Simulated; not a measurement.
# Ti2Cd: a trial structure relaxed, part 2 of 3

Where does Ti2Cd go from the start given, beta-cristobalite type (Fd-3m, No. 227)?

DFT PBE, scalar-relativistic, plane waves, PAW. The steps go on from the part before.

**3. Coarse relaxation**

Edit input.yaml of step 2 so:

```diff
@@ -25 +25,6 @@
   eigenvalues: true
+relax:
+  adjacent_minimum: "off"
+  f_tol: 0.04
+  max_steps: 70
+  cell: { stress_tol: 0.4 }
```

On the command line:

```
$ dft run input.yaml --threads 1 --pin off --max-ram 2560MiB --backend cpu --events-out ev --progress --plain --runs-dir out
```

Standard output:

```text
Warning: RAYON_NUM_THREADS=1 ignored (pool sized by the plan → 1); use --threads N
Engine: dft, x86_64-unknown-linux-gnu
Pseudopotentials: kind: paw
Pseudopotential: Ti, paw, valence charge 12, recommended cutoff 420 eV (normal), Ti.paw
Pseudopotential: Cd, paw, valence charge 20, recommended cutoff 420 eV (normal), Cd.paw
Functional definition: PBE
  parameter kappa = 0.804
  parameter beta = 0.06672455060314922
  exchange = pbe_x(kappa = kappa, mu = beta*pi^2/3)
  correlation = pbe_c(beta = beta)
Crystal: 6 atoms, lattice volume = 127.988 Å³
Basis set: ecut = 420 eV, 2445 PW (Γ), exchange–correlation on 80×80×80 points (8 copies of the dense FFT grid, shifted against one another)
Bands: 53, of which v1, the nominal top of the filled ones, is band 44 counted from 1 (43 counted from 0)
Symmetry: 48 space group operations
Space group: Fd-3m (ITA 227), of the structure as read, at distance tolerance 5.0e-5 Å
k-points: 8 of 64
Non-local potential: Ti, projectors of the file, l = 0: 3, l = 1: 2, l = 2: 3, l = 3: 1
Non-local potential: Cd, projectors of the file, l = 0: 3, l = 1: 2, l = 2: 2, l = 3: 1
PAW form: soft (Blöchl's): semilocal exchange-correlation on the pseudo side does not see the compensation charge
PAW one-centre angular grid: Ti, 590 points (default); XC on 64 Gauss nodes
PAW one-centre angular grid: Cd, 590 points (default); XC on 64 Gauss nodes
Initial density: superposition of atomic densities (neutral atoms: chi_scale 0, normalization atom), corrected by the library's trained network
Initial wavefunctions: pseudopotential atomic-orbital guess
Functional: x = pbe(κ = 0.804, μ = 0.2195149727645171), c = pbe(β = 0.06672455060314922)
SCF iter   1: F=—  HF=-26423.706721 eV  |F-HF|=—  |Δ(HF+E_count)|=         —  Δρ=3.86e-2  dr2=1.95e0  ethr=1.77e-3  ⟨swp⟩=5.8  Hψ=1705  notcnv=0
preconditioner: auto → LDOS  [metal: Δε(μ)=0.052 eV  Ē_g=10.018 eV  σ=0.100 eV  W_gap=0.29  n_scr=26 (ndim 8)  ℏωp=20.8 eV  f_vac=0.212  D(μ)=14.41/eV (n_scr^D=180)  β→1.0]
SCF iter   2: F=—  HF=-26423.483297 eV  |F-HF|=—  |Δ(HF+E_count)|=   2.23e-1  Δρ=1.98e-2  dr2=4.39e-1  ethr=1.77e-3  ⟨swp⟩=2.1  Hψ=703  notcnv=0  defer=18
SCF iter   3: F=—  HF=-26423.473642 eV  |F-HF|=—  |Δ(HF+E_count)|=   9.65e-3  Δρ=1.34e-2  dr2=2.27e-1  ethr=4.98e-4  ⟨swp⟩=2.6  Hψ=840  notcnv=0  defer=18
SCF iter   4: F=—  HF=-26423.420706 eV  |F-HF|=—  |Δ(HF+E_count)|=   5.29e-2  Δρ=3.52e-3  dr2=1.17e-2  ethr=2.58e-4  ⟨swp⟩=2.1  Hψ=622  notcnv=0  defer=18
SCF iter   5: F=—  HF=-26423.421112 eV  |F-HF|=—  |Δ(HF+E_count)|=   4.06e-4  Δρ=7.35e-4  dr2=3.34e-4  ethr=1.33e-5  ⟨swp⟩=2.4  Hψ=671  notcnv=0  defer=17
SCF iter   6: F=—  HF=-26423.421137 eV  |F-HF|=—  |Δ(HF+E_count)|=   2.48e-5  Δρ=2.31e-4  dr2=6.11e-5  ethr=3.80e-7  ⟨swp⟩=2.0  Hψ=753  notcnv=0  defer=17
SCF iter   7: F=—  HF=-26423.421101 eV  |F-HF|=—  |Δ(HF+E_count)|=   3.63e-5  Δρ=4.00e-5  dr2=2.41e-6  ethr=6.94e-8  ⟨swp⟩=2.0  Hψ=577  notcnv=0  defer=17
SCF iter   8: F=—  HF=-26423.421105 eV  |F-HF|=—  |Δ(HF+E_count)|=   4.29e-6  Δρ=1.24e-5  dr2=2.85e-7  ethr=2.74e-9  ⟨swp⟩=2.6  Hψ=626  notcnv=0  defer=17
SCF iter   9: F=-26423.421105 eV  HF=-26423.421105 eV  |F-HF|=3.31e-8  |Δ(HF+E_count)|=   5.86e-8  Δρ=4.53e-6  dr2=4.46e-8  ethr=1.14e-10  ⟨swp⟩=10.9  Hψ=1749  notcnv=0
SCF 1 converged in 9 iterations: F = -26423.421105 eV  dr2 = 4.46e-8
relax step   1: F+E_penalty+E_count = -26423.42110489 eV  Δ(F+E_penalty+E_count) = +0.000e0 eV  max|allowed force component| = 1.542e-17 eV/Å  Δτ_max = 0.0000 Å  P = +197.652 GPa  Ω = 127.988 Å³  (9 SCF iters, dr2 threshold 1.00e-7 eV, accepted)
Crystal: 6 atoms, lattice volume = 147.633 Å³
Basis set: ecut = 420 eV, 2891 PW (Γ), exchange–correlation on 80×80×80 points (8 copies of the dense FFT grid, shifted against one another)
Initial density: handed on by an earlier stage of this run
Initial wavefunctions: those handed on with the density
iter 1 solved again at ethr=3.03e-3 eV; its pass at ethr=3.10e-3 eV (dr2=2.67e0 eV) is discarded
SCF iter   1: F=—  HF=-26444.215562 eV  |F-HF|=—  |Δ(HF+E_count)|=         —  Δρ=3.80e-2  dr2=2.65e0  ethr=3.03e-3  ⟨swp⟩=1.0  Hψ=2129  notcnv=0
preconditioner: auto → LDOS  [metal: Δε(μ)=0.049 eV  Ē_g=9.172 eV  σ=0.100 eV  W_gap=0.27  n_scr=50 (ndim 8)  ℏωp=19.3 eV  f_vac=0.259  D(μ)=8.94/eV (n_scr^D=88)  β→1.0]
SCF iter   2: F=—  HF=-26443.599995 eV  |F-HF|=—  |Δ(HF+E_count)|=   6.16e-1  Δρ=1.41e-2  dr2=1.96e-1  ethr=3.01e-3  ⟨swp⟩=3.1  Hψ=812  notcnv=0
SCF iter   3: F=—  HF=-26443.626166 eV  |F-HF|=—  |Δ(HF+E_count)|=   2.62e-2  Δρ=1.01e-2  dr2=1.57e-1  ethr=2.23e-4  ⟨swp⟩=2.9  Hψ=866  notcnv=0  defer=18
SCF iter   4: F=—  HF=-26443.590866 eV  |F-HF|=—  |Δ(HF+E_count)|=   3.53e-2  Δρ=1.23e-3  dr2=1.58e-3  ethr=1.78e-4  ⟨swp⟩=3.0  Hψ=753  notcnv=0  defer=18
SCF iter   5: F=—  HF=-26443.591806 eV  |F-HF|=—  |Δ(HF+E_count)|=   9.40e-4  Δρ=2.86e-4  dr2=7.09e-5  ethr=1.79e-6  ⟨swp⟩=2.0  Hψ=570  notcnv=0  defer=18
SCF iter   6: F=—  HF=-26443.591827 eV  |F-HF|=—  |Δ(HF+E_count)|=   2.08e-5  Δρ=7.91e-5  dr2=5.13e-6  ethr=8.06e-8  ⟨swp⟩=2.0  Hψ=707  notcnv=0  defer=18
SCF iter   7: F=—  HF=-26443.591837 eV  |F-HF|=—  |Δ(HF+E_count)|=   9.65e-6  Δρ=2.92e-5  dr2=9.92e-7  ethr=6.82e-10  ⟨swp⟩=10.5  Hψ=2065  notcnv=0
SCF iter   8: F=-26443.591837 eV  HF=-26443.591837 eV  |F-HF|=1.13e-7  |Δ(HF+E_count)|=   2.16e-7  Δρ=9.27e-6  dr2=1.50e-7  ethr=6.82e-10  ⟨swp⟩=5.9  Hψ=1768  notcnv=0
SCF 2 converged in 8 iterations: F = -26443.591837 eV  dr2 = 1.50e-7
relax step   2: F+E_penalty+E_count = -26443.59183680 eV  Δ(F+E_penalty+E_count) = -2.017e1 eV  max|allowed force component| = 2.190e-16 eV/Å  Δτ_max = 0.0000 Å  P = +136.175 GPa  Ω = 147.633 Å³  energy of the carried Pulay correction = -2.625e-2 eV  (8 SCF iters, dr2 threshold 6.00e-7 eV, accepted)
Crystal: 6 atoms, lattice volume = 169.193 Å³
Basis set: ecut = 420 eV, 3287 PW (Γ), exchange–correlation on 80×80×80 points (8 copies of the dense FFT grid, shifted against one another)
iter 1 solved again at ethr=1.58e-3 eV; its pass at ethr=3.10e-3 eV (dr2=1.39e0 eV) is discarded
SCF iter   1: F=—  HF=-26458.919855 eV  |F-HF|=—  |Δ(HF+E_count)|=         —  Δρ=2.51e-2  dr2=1.38e0  ethr=1.58e-3  ⟨swp⟩=1.0  Hψ=2112  notcnv=0
preconditioner: auto → LDOS  [metal: Δε(μ)=0.020 eV  Ē_g=8.366 eV  σ=0.100 eV  W_gap=0.11  n_scr=50 (ndim 8)  ℏωp=18.1 eV  f_vac=0.282  D(μ)=7.92/eV (n_scr^D=64)  β→1.0]
SCF iter   2: F=—  HF=-26458.649313 eV  |F-HF|=—  |Δ(HF+E_count)|=   2.71e-1  Δρ=1.13e-2  dr2=1.26e-1  ethr=1.57e-3  ⟨swp⟩=3.4  Hψ=845  notcnv=0
SCF iter   3: F=—  HF=-26458.635599 eV  |F-HF|=—  |Δ(HF+E_count)|=   1.37e-2  Δρ=5.59e-3  dr2=7.32e-2  ethr=1.43e-4  ⟨swp⟩=3.5  Hψ=866  notcnv=0  defer=16
SCF iter   4: F=—  HF=-26458.623868 eV  |F-HF|=—  |Δ(HF+E_count)|=   1.17e-2  Δρ=2.62e-3  dr2=1.57e-2  ethr=8.31e-5  ⟨swp⟩=2.0  Hψ=476  notcnv=0  defer=16
SCF iter   5: F=—  HF=-26458.620731 eV  |F-HF|=—  |Δ(HF+E_count)|=   3.14e-3  Δρ=4.49e-4  dr2=5.23e-4  ethr=1.78e-5  ⟨swp⟩=2.2  Hψ=547  notcnv=0  defer=16
SCF iter   6: F=—  HF=-26458.620506 eV  |F-HF|=—  |Δ(HF+E_count)|=   2.25e-4  Δρ=9.36e-5  dr2=2.17e-5  ethr=5.94e-7  ⟨swp⟩=2.4  Hψ=655  notcnv=0  defer=16
SCF iter   7: F=—  HF=-26458.620508 eV  |F-HF|=—  |Δ(HF+E_count)|=   2.32e-6  Δρ=3.90e-5  dr2=2.36e-6  ethr=2.46e-8  ⟨swp⟩=2.0  Hψ=570  notcnv=0  defer=16
SCF iter   8: F=-26458.620509 eV  HF=-26458.620509 eV  |F-HF|=3.72e-8  |Δ(HF+E_count)|=   5.43e-7  Δρ=6.91e-6  dr2=7.11e-8  ethr=6.82e-10  ⟨swp⟩=10.6  Hψ=2024  notcnv=0
SCF 3 converged in 8 iterations: F = -26458.620509 eV  dr2 = 7.11e-8
relax step   3: F+E_penalty+E_count = -26458.62050865 eV  Δ(F+E_penalty+E_count) = -1.503e1 eV  max|allowed force component| = 1.426e-16 eV/Å  Δτ_max = 0.0000 Å  P = +90.598 GPa  Ω = 169.193 Å³  energy of the carried Pulay correction = -5.109e-2 eV  (8 SCF iters, dr2 threshold 6.00e-7 eV, accepted)
[... from here on, the SCF cycles and remarks between the steps are left out ...]
relax step   4: F+E_penalty+E_count = -26469.52195591 eV  Δ(F+E_penalty+E_count) = -1.090e1 eV  max|allowed force component| = 1.156e-16 eV/Å  Δτ_max = 0.0000 Å  P = +56.358 GPa  Ω = 193.387 Å³  energy of the carried Pulay correction = -7.509e-2 eV  (8 SCF iters, dr2 threshold 6.00e-7 eV, accepted)
relax step   5: F+E_penalty+E_count = -26476.38434000 eV  Δ(F+E_penalty+E_count) = -6.862e0 eV  max|allowed force component| = 7.247e-17 eV/Å  Δτ_max = 0.0000 Å  P = +30.686 GPa  Ω = 219.096 Å³  energy of the carried Pulay correction = -9.704e-2 eV  (8 SCF iters, dr2 threshold 6.00e-7 eV, accepted)
relax step   6: F+E_penalty+E_count = -26479.72174224 eV  Δ(F+E_penalty+E_count) = -3.337e0 eV  max|allowed force component| = 5.667e-17 eV/Å  Δτ_max = 0.0000 Å  P = +8.497 GPa  Ω = 246.988 Å³  energy of the carried Pulay correction = -1.176e-1 eV  (8 SCF iters, dr2 threshold 6.00e-7 eV, accepted)
relax step   7: F+E_penalty+E_count = -26480.01981807 eV  Δ(F+E_penalty+E_count) = -2.981e-1 eV  max|allowed force component| = 3.547e-17 eV/Å  Δτ_max = 0.0000 Å  P = -0.669 GPa  Ω = 259.627 Å³  energy of the carried Pulay correction = -1.260e-1 eV  (7 SCF iters, dr2 threshold 6.00e-7 eV, accepted)
relax step   8: F+E_penalty+E_count = -26480.02239441 eV  Δ(F+E_penalty+E_count) = -2.576e-3 eV  max|allowed force component| = 3.123e-17 eV/Å  Δτ_max = 0.0000 Å  P = +0.020 GPa  Ω = 258.662 Å³  energy of the carried Pulay correction = -1.254e-1 eV  (5 SCF iters, dr2 threshold 6.00e-7 eV, accepted)
relax step   9: F+E_penalty+E_count = -26484.18901688 eV  Δ(F+E_penalty+E_count) = -4.167e0 eV  max|allowed force component| = 3.450e-17 eV/Å  Δτ_max = 0.0000 Å  P = +19.393 GPa  Ω = 258.662 Å³  stress off target by 1.94e1 GPa  SCF on the basis re-selected at this cell (its energy is not comparable with the rows above)  (10 SCF iters)
relax step  10: F+E_penalty+E_count = -26486.80789794 eV  Δ(F+E_penalty+E_count) = -2.619e0 eV  max|allowed force component| = 1.022e-17 eV/Å  Δτ_max = 0.0000 Å  P = +12.311 GPa  Ω = 285.627 Å³  energy of the carried Pulay correction = -6.734e-3 eV  (8 SCF iters, dr2 threshold 6.00e-7 eV, accepted)
relax step  11: F+E_penalty+E_count = -26488.71849401 eV  Δ(F+E_penalty+E_count) = -1.911e0 eV  max|allowed force component| = 3.518e-18 eV/Å  Δτ_max = 0.0000 Å  P = +6.681 GPa  Ω = 318.800 Å³  energy of the carried Pulay correction = -1.777e-2 eV  (8 SCF iters, dr2 threshold 6.00e-7 eV, accepted)
relax step  12: F+E_penalty+E_count = -26489.72699920 eV  Δ(F+E_penalty+E_count) = -1.009e0 eV  max|allowed force component| = 8.095e-18 eV/Å  Δτ_max = 0.0000 Å  P = +2.718 GPa  Ω = 354.447 Å³  energy of the carried Pulay correction = -2.768e-2 eV  (8 SCF iters, dr2 threshold 6.00e-7 eV, accepted)
relax step  13: F+E_penalty+E_count = -26489.98316739 eV  Δ(F+E_penalty+E_count) = -2.562e-1 eV  max|allowed force component| = 1.465e-17 eV/Å  Δτ_max = 0.0000 Å  P = +0.223 GPa  Ω = 383.821 Å³  energy of the carried Pulay correction = -3.468e-2 eV  (8 SCF iters, dr2 threshold 6.00e-7 eV, accepted)
relax step  14: F+E_penalty+E_count = -26490.20328221 eV  Δ(F+E_penalty+E_count) = -2.201e-1 eV  max|allowed force component| = 1.311e-17 eV/Å  Δτ_max = 0.0000 Å  P = +1.322 GPa  Ω = 383.821 Å³  stress off target by 1.32e0 GPa  SCF on the basis re-selected at this cell (its energy is not comparable with the rows above)  (9 SCF iters)
relax step  15: F+E_penalty+E_count = -26490.30062400 eV  Δ(F+E_penalty+E_count) = -9.734e-2 eV  max|allowed force component| = 2.332e-17 eV/Å  Δτ_max = 0.0000 Å  P = +0.553 GPa  Ω = 401.000 Å³  energy of the carried Pulay correction = -1.473e-3 eV  (8 SCF iters, dr2 threshold 6.00e-7 eV, accepted)
relax step  16: F+E_penalty+E_count = -26490.32387148 eV  Δ(F+E_penalty+E_count) = -2.325e-2 eV  max|allowed force component| = 1.831e-17 eV/Å  Δτ_max = 0.0000 Å  P = -0.054 GPa  Ω = 418.202 Å³  energy of the carried Pulay correction = -3.809e-3 eV  (8 SCF iters, dr2 threshold 6.00e-7 eV, accepted)
iter 1 solved again at ethr=6.30e-6 eV; its pass at ethr=3.10e-3 eV (dr2=5.54e-3 eV) is discarded
SCF iter   1: F=—  HF=-26490.313172 eV  |F-HF|=—  |Δ(HF+E_count)|=         —  Δρ=1.85e-4  dr2=5.66e-5  ethr=6.30e-6  ⟨swp⟩=3.8  Hψ=2395  notcnv=0
eigensolver tolerance schedule: the retry pair's looser diagonalisation over-reported the residual by 97.02 of it (diagonalisation noise at 0.25 of the residual, at the tolerance the schedule requests for it); recorded, not acted on — ethr = c·dr2/N_el stays at c = 1.0e-1
preconditioner: auto → LDOS  [metal: Δε(μ)=0.005 eV  Ē_g=5.445 eV  σ=0.100 eV  W_gap=0.03  n_scr=58 (ndim 8)  ℏωp=11.5 eV  f_vac=0.450  D(μ)=39.88/eV (n_scr^D=530)  β→1.0]
SCF iter   2: F=—  HF=-26490.325470 eV  |F-HF|=—  |Δ(HF+E_count)|=   1.23e-2  Δρ=1.17e-4  dr2=4.02e-5  ethr=6.43e-8  ⟨swp⟩=5.0  Hψ=866  notcnv=0
SCF iter   3: F=—  HF=-26490.325158 eV  |F-HF|=—  |Δ(HF+E_count)|=   3.12e-4  Δρ=2.94e-5  dr2=6.30e-6  ethr=4.56e-8  ⟨swp⟩=2.0  Hψ=508  notcnv=0
SCF iter   4: F=—  HF=-26490.325360 eV  |F-HF|=—  |Δ(HF+E_count)|=   2.02e-4  Δρ=2.41e-5  dr2=3.59e-6  ethr=7.16e-9  ⟨swp⟩=2.4  Hψ=514  notcnv=0
SCF iter   5: F=—  HF=-26490.325693 eV  |F-HF|=—  |Δ(HF+E_count)|=   3.33e-4  Δρ=9.15e-6  dr2=4.72e-7  ethr=4.08e-9  ⟨swp⟩=3.0  Hψ=580  notcnv=0
SCF iter   6: F=—  HF=-26490.325725 eV  |F-HF|=—  |Δ(HF+E_count)|=   3.23e-5  Δρ=2.41e-6  dr2=2.13e-8  ethr=5.36e-10  ⟨swp⟩=2.9  Hψ=636  notcnv=0
SCF iter   7: F=—  HF=-26490.325726 eV  |F-HF|=—  |Δ(HF+E_count)|=   7.28e-7  Δρ=1.42e-6  dr2=8.39e-9  ethr=2.42e-11  ⟨swp⟩=3.4  Hψ=988  notcnv=0
SCF iter   8: F=—  HF=-26490.325726 eV  |F-HF|=—  |Δ(HF+E_count)|=   5.26e-9  Δρ=4.87e-7  dr2=4.53e-9  ethr=4.36e-12  ⟨swp⟩=7.8  Hψ=1615  notcnv=0
SCF iter   9: F=-26490.325726 eV  HF=-26490.325726 eV  |F-HF|=1.16e-10  |Δ(HF+E_count)|=   1.51e-8  Δρ=1.74e-7  dr2=4.61e-10  ethr=4.36e-12  ⟨swp⟩=5.1  Hψ=1256  notcnv=0
the search or the solves at the SCF's close seem to have found levels that the self-consistency loop had missed (the run counts 1). By its estimate they hold under 1e-12 electrons; where the run keeps them, the occupations were computed again with them
SCF 17 converged in 9 iterations: F = -26490.325726 eV  dr2 = 4.61e-10
relax step  17: F+E_penalty+E_count = -26490.32572590 eV  Δ(F+E_penalty+E_count) = -1.854e-3 eV  max|allowed force component| = 1.715e-17 eV/Å  Δτ_max = 0.0000 Å  P = -0.070 GPa  Ω = 418.202 Å³  stress off target by 6.97e-2 GPa  SCF on the basis re-selected at this cell (its energy is not comparable with the rows above)  (9 SCF iters)
basis re-selected at this cell: Δ(F+E_penalty+E_count) = -1.854e-3 eV, ΔP = -0.016 GPa vs the last step (what re-selecting the basis moved, of the pressure what is left beyond the Pulay correction that the steps carried, after the strain that the cell walked since its last selection, with what the two solves' SCF thresholds leave and, on support functions, any second-order correction that the steps lacked; it is no measure of the basis error at this ecutwfc). This SCF's stress stands 6.97e-2 GPa from its target on what of the cell is left free (relax.cell.stress_tol is 4.00e-1 GPa) and its largest allowed force component is 1.72e-17 eV/Å (relax.f_tol is 4.00e-2 eV/Å): within both
SCF converged after 9 iterations
Free energy (F): -26490.325726 eV
Harris-Foulkes:  -26490.325726 eV  (|F-HF|=1.16e-10)
Internal energy: -26490.126170 eV  (E = F + TS)
E sigma→0 (E₀):  -26490.225948 eV
Entropy (-TS):   -0.199556 eV (-33.259 meV/atom)
Fermi energy:    1.172569 eV
--- Per-component energies (eV) ---
  E_band       = -2562.072795
  E_kinetic    = 2079.687857
  E_local      = -21473.130837  (includes V_loc(G=0)·N_el)
  E_nonlocal   = 106.300945
  E_hartree    = 9695.561785
  E_xc         = -728.910301
  E_vxc        = -911.446785  (∫ρ·V_xc dr)
  E_paw        = -12351.907025  (= ΣΔE_a)
  E_vpaw       = -1754.604762  (= ΣTr[D̂ρ^β])
  E_aug_tail   = 0.000572  (compensation charges beyond the density's cutoff)
  E_ewald      = -3817.729167
  E_smearing   = -0.199556  (= −TS)
  E_closure    = 0.000000  (closes the sum)
  Σ components = -26490.325726   (vs F -26490.325726, Δ=0.00e0)
--- Forces (eV/Å), atoms counted from 1 ---
  atom   1  Ti     0.00000000    -0.00000000    -0.00000000
  atom   2  Ti     0.00000000    -0.00000000    -0.00000000
  atom   3  Ti     0.00000000     0.00000000    -0.00000000
  atom   4  Ti     0.00000000     0.00000000     0.00000000
  atom   5  Cd    -0.00000000     0.00000000     0.00000000
  atom   6  Cd     0.00000000    -0.00000000    -0.00000000
  max |Σ_I F_I| component: 3.47e-18 eV/Å
--- Stress (GPa, compression-positive) ---
       -0.069688      -0.000000       0.000000
       -0.000000      -0.069688      -0.000000
        0.000000      -0.000000      -0.069688
  P = ⅓ Tr σ = -0.0697 GPa (-0.697 kbar)
--- Band table (eV; the first three rows and the last of 8) ---
  k-point 0: bands = ["-101.7764", "-101.7764", "-62.8016", "-62.8016", "-62.8016", "-62.8012", "-62.8012", "-62.8012", "-56.6977", "-56.6964", "-56.6964", "-56.6964", "-33.0871", "-33.0871", "-33.0864", "-33.0864", "-33.0864", "-33.0837", "-33.0837", "-33.0837", "-32.7435", "-32.7326", "-32.7326", "-32.7326", "-7.8060", "-7.8060", "-7.8060", "-7.6466", "-7.6466", "-7.6253", "-7.6253", "-7.6253", "-7.5862", "-7.5862", "-3.8136", "-1.9879", "-0.2929", "-0.2929", "-0.2929", "0.6585", "1.1077", "1.1077", "1.1077", "1.1984", "1.1984", "1.4864", "1.4864", "1.4864", "1.6214", "1.6214", "1.7102", "1.7102", "1.7102"]
  k-point 1: bands = ["-101.7764", "-101.7764", "-62.8016", "-62.8016", "-62.8016", "-62.8012", "-62.8012", "-62.8012", "-56.6976", "-56.6965", "-56.6964", "-56.6964", "-33.0870", "-33.0870", "-33.0864", "-33.0862", "-33.0862", "-33.0841", "-33.0841", "-33.0837", "-32.7424", "-32.7337", "-32.7326", "-32.7326", "-7.8029", "-7.8029", "-7.7854", "-7.6509", "-7.6426", "-7.6426", "-7.6271", "-7.6271", "-7.5921", "-7.5921", "-3.6788", "-2.3037", "-0.2367", "-0.2367", "-0.0049", "0.7294", "1.0623", "1.1038", "1.1038", "1.1715", "1.1715", "1.2670", "1.2670", "1.2697", "1.4719", "1.4719", "1.4844", "1.6272", "1.6325"]
  k-point 2: bands = ["-101.7764", "-101.7764", "-62.8016", "-62.8016", "-62.8015", "-62.8013", "-62.8012", "-62.8012", "-56.6974", "-56.6967", "-56.6964", "-56.6964", "-33.0869", "-33.0869", "-33.0864", "-33.0856", "-33.0856", "-33.0848", "-33.0848", "-33.0837", "-32.7408", "-32.7353", "-32.7326", "-32.7326", "-7.7996", "-7.7996", "-7.7510", "-7.6901", "-7.6358", "-7.6358", "-7.6311", "-7.6311", "-7.5987", "-7.5987", "-3.4808", "-2.6435", "-0.1688", "-0.1688", "0.4171", "0.5708", "0.9066", "0.9066", "0.9216", "1.1964", "1.1964", "1.2352", "1.3220", "1.3220", "1.3621", "1.3621", "1.4683", "1.4824", "1.6044"]
  k-point 7: bands = ["-101.7764", "-101.7764", "-62.8016", "-62.8016", "-62.8014", "-62.8014", "-62.8012", "-62.8012", "-56.6971", "-56.6971", "-56.6964", "-56.6964", "-33.0867", "-33.0867", "-33.0860", "-33.0860", "-33.0852", "-33.0852", "-33.0845", "-33.0845", "-32.7380", "-32.7380", "-32.7326", "-32.7326", "-7.7928", "-7.7928", "-7.7221", "-7.7221", "-7.6441", "-7.6441", "-7.6160", "-7.6160", "-7.6127", "-7.6127", "-3.1023", "-3.1023", "-0.0550", "-0.0550", "0.5572", "0.5572", "0.6345", "0.6345", "1.1761", "1.1761", "1.1968", "1.1968", "1.3207", "1.3207", "1.3563", "1.3563", "1.4600", "1.4600", "1.6050"]
--- Relaxed structure (14 steps of the walk, 14 accepted, 3 SCFs on fresh bases) ---
  F+E_penalty+E_count = -26490.32572590 eV   max|allowed force component| = 1.715e-17 eV/Å   (the final SCF, on the basis selected at the relaxed cell)
  cell:  # Å, volume = 418.2020 Å³
    - [3.7562441678260144e-33, 5.935428039021792, 5.935428039021792]
    - [5.935428039021792, 6.369617715321639e-36, 5.935428039021792]
    - [5.935428039021792, 5.935428039021792, -2.4593131577522616e-33]
  atoms:
    - { symbol: Ti, position: [0.6249999999999999, 0.6249999999999999, 0.6249999999999999] }
    - { symbol: Ti, position: [0.1250000000000001, 0.6249999999999999, 0.6249999999999999] }
    - { symbol: Ti, position: [0.6249999999999999, 0.6249999999999999, 0.1250000000000001] }
    - { symbol: Ti, position: [0.6249999999999999, 0.1250000000000001, 0.6249999999999999] }
    - { symbol: Cd, position: [0.5, 0.5, 0.5] }
    - { symbol: Cd, position: [0.75, 0.75, 0.75] }
```

It took 3.2 min on 1 thread of AMD EPYC 7R43 (Zen 3), shared host; peak memory 0.72 GiB.

Relaxation path:

```
step  E - E(step 1) (eV/cell)  largest force component (eV/Å)  pressure (GPa)  volume (Å³)
   1                   0.0000                          0.0000          197.65       127.99
   2                 -20.1707                          0.0000          136.17       147.63
   3                 -35.1994                          0.0000           90.60       169.19
   4                 -46.1009                          0.0000           56.36       193.39
   5                 -52.9632                          0.0000           30.69       219.10
   6                 -56.3006                          0.0000            8.50       246.99
   7                 -56.5987                          0.0000           -0.67       259.63
   8                 -56.6013                          0.0000            0.02       258.66
   9                 -60.7679                          0.0000           19.39       258.66
  10                 -63.3868                          0.0000           12.31       285.63
  11                 -65.2974                          0.0000            6.68       318.80
  12                 -66.3059                          0.0000            2.72       354.45
  13                 -66.5621                          0.0000            0.22       383.82
  14                 -66.7822                          0.0000            1.32       383.82
  15                 -66.8795                          0.0000            0.55       401.00
  16                 -66.9028                          0.0000           -0.05       418.20
  17                 -66.9046                          0.0000           -0.07       418.20
```

Step 1 is the start. Steps 9, 14, 17 each repeat the geometry before them on a plane-wave basis chosen anew, so the energy can jump there without any move.

Lengths and angles in the start's conventional setting:

|  | before | after | change |
| --- | --- | --- | --- |
| a (Å) | 8.000 | 11.871 | +48.4 % |
| b (Å) | 8.000 | 11.871 | +48.4 % |
| c (Å) | 8.000 | 11.871 | +48.4 % |
| volume (Å³/atom) | 21.33 | 69.70 | +226.8 % |
| shortest distance (Å) | 1.732 | 2.570 | +48.4 % |
| space group (0.01 Å) | Fd-3m | Fd-3m | same |

The run keeps the 48 symmetry operations of the start, so it could not have lowered the symmetry.

(Part 2 of 3 ends here.)
